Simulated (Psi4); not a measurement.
# SiH3I (SMILES [SiH3]I) at B2PLYP/def2-TZVP (core potential, density fitting for correlation)

What is the vertical ionisation energy of SiH3I at B2PLYP/def2-TZVP (core potential, density fitting for correlation)? 

The calculation is run with Psi4 1.11.

4 further runs of the same task are left out: 1 that didn't finish, 3 set aside as unsound or not needed.

**1. Starting point**

SiH3I has 5 atoms, charge 0, and is taken as a singlet. As SMILES, `[SiH3]I`. The shape is that of a PBE0-D4/def2-TZVP optimisation.

Bond lengths: Si1–I2 2.439 Å, Si1–H3 1.481 Å, Si1–H4 1.481 Å, Si1–H5 1.481 Å. Angles: I2–Si1–H3 108.5°, I2–Si1–H4 108.5°, I2–Si1–H5 108.4°, H3–Si1–H4 110.5°, H3–Si1–H5 110.5°, H4–Si1–H5 110.5°.

**2. The energy at B2PLYP/def2-TZVP (core potential, density fitting for correlation)**

Input file job.py:

```python
import psi4

psi4.set_memory(1600000000)
psi4.set_num_threads(1)
psi4.core.set_output_file('psi4.out', False)

mol = psi4.geometry("""
0 1
Si    -0.165600     0.069300    -0.077300
I      1.907700    -0.923300     0.737800
H     -1.144400     0.089000     1.033900
H     -0.671300    -0.755700    -1.198400
H      0.123500     1.447000    -0.537300
units angstrom
symmetry c1
""")

psi4.set_options({
    'basis': 'def2-TZVP',
    'puream': True,
    'e_convergence': 1e-09,
    'd_convergence': 1e-08,
    'scf_type': 'pk',
    'dft_radial_points': 99,
    'dft_spherical_points': 590,
    'num_frozen_docc': 9,
})

e_tot, wfn = psi4.energy("b2plyp", return_wfn=True)
print(f'total energy {e_tot:.8f} hartree = {e_tot * 27.211386:.5f} eV')
for k, v in sorted(psi4.core.scalar_variables().items()):
    print(f'{k:45s} {v:18.10f}')
```

On the command line:

```sh
$ python job.py
```

psi4.out, shortened:

```text
[...]
    !!!  WARNING: ECP capability is in beta. Please check occupations closely.  !!!
[...]
  Running in c1 symmetry.
[...]
  Nuclear repulsion =  103.891267766169136
[...]
  Multiplicity = 1
[...]
  Nalpha       = 21
  Nbeta        = 21
[...]
    Number of basis functions: 105
[...]
   @RKS iter   1:  -588.37668406051898   -2.67126e+00   6.59920e-03 DIIS/ADIIS
[...]
   @RKS iter  10:  -588.55164605932680   -1.63709e-11   5.70349e-09 DIIS
[...]
    Orbital Energies [Eh]
    ---------------------
    Doubly Occupied:
       1A    -67.266180     2A     -7.211235     3A     -5.664357
       4A     -5.162538     5A     -5.155520     6A     -5.155520
       7A     -3.919695     8A     -3.917325     9A     -3.917324
      10A     -2.065083    11A     -2.062064    12A     -2.062063
      13A     -2.055349    14A     -2.055348    15A     -0.789777
      16A     -0.619933    17A     -0.434443    18A     -0.434439
      19A     -0.388456    20A     -0.316738    21A     -0.316737
[...]
  @RKS Final Energy:  -588.55164605932680
   => Energetics <=
    Nuclear Repulsion Energy =            103.8912677661691362
    One-Electron Energy =               -1127.9046351604008578
    Two-Electron Energy =                 456.6670652296631374
    DFT Exchange-Correlation Energy =     -21.2053438947583963
    Empirical Dispersion Energy =           0.0000000000000000
    VV10 Nonlocal Energy =                  0.0000000000000000
    Total Energy =                       -588.5516460593267993
[...]
 Multipole Moments:
 ------------------------------------------------------------------------------------
     Multipole            Electronic (a.u.)      Nuclear  (a.u.)        Total (a.u.)
 ------------------------------------------------------------------------------------
 L = 1.  Multiply by 2.5417464519 to convert [e a0] to [Debye]
 Dipole X            :         35.5317253          -35.9529848           -0.4212595
 Dipole Y            :        -17.0111062           17.2127590            0.2016529
 Dipole Z            :         13.9688879          -14.1345210           -0.1656331
 Magnitude           :                                                    0.4955379
[...]
```

On the terminal:

```text
total energy -588.74596525 hartree = -16020.59372 eV
B2PLYP DOUBLE-HYBRID CORRECTION ENERGY             -0.1943191886
B2PLYP TOTAL ENERGY                              -588.7459652479
CURRENT ENERGY                                   -588.7459652479
CURRENT REFERENCE ENERGY                         -588.5516460593
DD SOLVATION ENERGY                                 0.0000000000
DFT FUNCTIONAL TOTAL ENERGY                      -588.5516460593
DFT TOTAL ENERGY                                 -588.7459652479
DFT VV10 ENERGY                                     0.0000000000
DFT XC ENERGY                                     -21.2053438948
DOUBLE-HYBRID CORRECTION ENERGY                    -0.1943191886
GRID ELECTRONS ALPHA                               21.0000000066
GRID ELECTRONS BETA                                21.0000000066
GRID ELECTRONS TOTAL                               42.0000000133
NUCLEAR REPULSION ENERGY                          103.8912677662
ONE-ELECTRON ENERGY                             -1127.9046351604
PCM POLARIZATION ENERGY                             0.0000000000
PE ENERGY                                           0.0000000000
SCF ITERATION ENERGY                             -588.5516460593
SCF ITERATIONS                                     10.0000000000
SCF TOTAL ENERGY                                 -588.5516460593
TWO-ELECTRON ENERGY                               456.6670652297
XC GRID RADIAL POINTS                              99.0000000000
XC GRID SPHERICAL POINTS                          590.0000000000
XC GRID TOTAL POINTS                           275500.0000000000
```

Wall time 23 s (1 thread of Intel Xeon Platinum 8259CL at 2.50GHz (Skylake/Cascade Lake), shared host); peak memory 0.62 GiB.

**3. The doublet cation**

Input file h3isi.inp:

```
memory 1.6 GB

molecule {
  1 2
  Si
  I 1 2.438896
  H 1 1.480947 2 108.45143
  H 1 1.480953 3 110.47101 2 118.73545
  H 1 1.480958 3 110.46934 4 122.53668
  symmetry c1
  no_reorient
  no_com
}

set {
  basis                def2-TZVP
  reference            uks
  puream               true
  e_convergence        1e-09
  d_convergence        1e-08
  scf_type             pk
  dft_radial_points    99
  dft_spherical_points 590
  num_frozen_docc      9
  maxiter              100
}

e_tot = energy("b2plyp")
print_variables()
```

On the command line:

```sh
$ psi4 -i h3isi.inp -o h3isi.out -n 1
```

h3isi.out, shortened:

```text
[...]
    !!!  WARNING: ECP capability is in beta. Please check occupations closely.  !!!
[...]
  Running in c1 symmetry.
[...]
  Nuclear repulsion =  103.891280733972167
[...]
  Multiplicity = 2
[...]
  Nalpha       = 21
  Nbeta        = 20
[...]
    Number of basis functions: 105
[...]
   @UKS iter   1:  -588.10967427442506   -2.40396e+00   5.16427e-03 DIIS/ADIIS
[...]
   @UKS iter  15:  -588.19519931406080   -7.73070e-12   8.14725e-09 DIIS
[...]
   @S^2 Observed:                7.554849786E-01
[...]
    Orbital Energies [Eh]
    ---------------------
    Alpha Occupied:
       1A    -67.465886     2A     -7.516604     3A     -5.865869
       4A     -5.474756     5A     -5.460328     6A     -5.453542
       7A     -4.121950     8A     -4.118075     9A     -4.117700
      10A     -2.374617    11A     -2.372277    12A     -2.365705
      13A     -2.355073    14A     -2.354797    15A     -1.087192
      16A     -0.827660    17A     -0.656019    18A     -0.639192
      19A     -0.631987    20A     -0.604586    21A     -0.574965
    Alpha Virtual:
      22A     -0.194336    23A     -0.125201    24A     -0.117295
      25A     -0.104235    26A     -0.028610    27A     -0.020434
[...]
  @UKS Final Energy:  -588.19519931406080
   => Energetics <=
    Nuclear Repulsion Energy =            103.8912807339721667
    One-Electron Energy =               -1117.1256730771203820
    Two-Electron Energy =                 446.1103295826688964
    DFT Exchange-Correlation Energy =     -21.0711365535815531
    Empirical Dispersion Energy =           0.0000000000000000
    VV10 Nonlocal Energy =                  0.0000000000000000
    Total Energy =                       -588.1951993140609147
[...]
 Multipole Moments:
 ------------------------------------------------------------------------------------
     Multipole            Electronic (a.u.)      Nuclear  (a.u.)        Total (a.u.)
 ------------------------------------------------------------------------------------
 L = 1.  Multiply by 2.5417464519 to convert [e a0] to [Debye]
 Dipole X            :          0.0034265            0.0001460            0.0035725
 Dipole Y            :          0.0319039            0.0000606            0.0319645
 Dipole Z            :         41.4224080          -42.2927928           -0.8703847
 Magnitude           :                                                    0.8709788
[...]
```

Wall time 48 s (1 thread of Intel Xeon Platinum 8259CL at 2.50GHz (Skylake/Cascade Lake), shared host); peak memory 0.62 GiB.

**4. Summary of results**

At B2PLYP/def2-TZVP (core potential, density fitting for correlation), 9 core orbitals frozen:

| quantity | value |
| --- | --- |
| singlet SiH3I: total energy | -588.74597 Eh |
| singlet SiH3I: HOMO energy (SCF part's orbitals) | -8.62 eV |
| singlet SiH3I: LUMO energy (SCF part's orbitals) | 0.39 eV |
| singlet SiH3I: HOMO–LUMO gap (SCF part's orbitals) | 9.01 eV |
| doublet cation: total energy | -588.37879 Eh |
| doublet cation: HOMO energy (SCF part's orbitals) (highest over α and β) | -15.33 eV |
| doublet cation: LUMO energy (SCF part's orbitals) (lowest over α and β) | -10.81 eV |
| doublet cation: ⟨S²⟩ | 0.755 |
| vertical ionisation energy (to the doublet cation) | 9.991 eV |

What this shows: The vertical ionisation energy comes to 9.99 eV (230 kcal/mol). −ε(HOMO) before ionisation, 8.62 eV, is 1.37 eV below this ionisation energy.
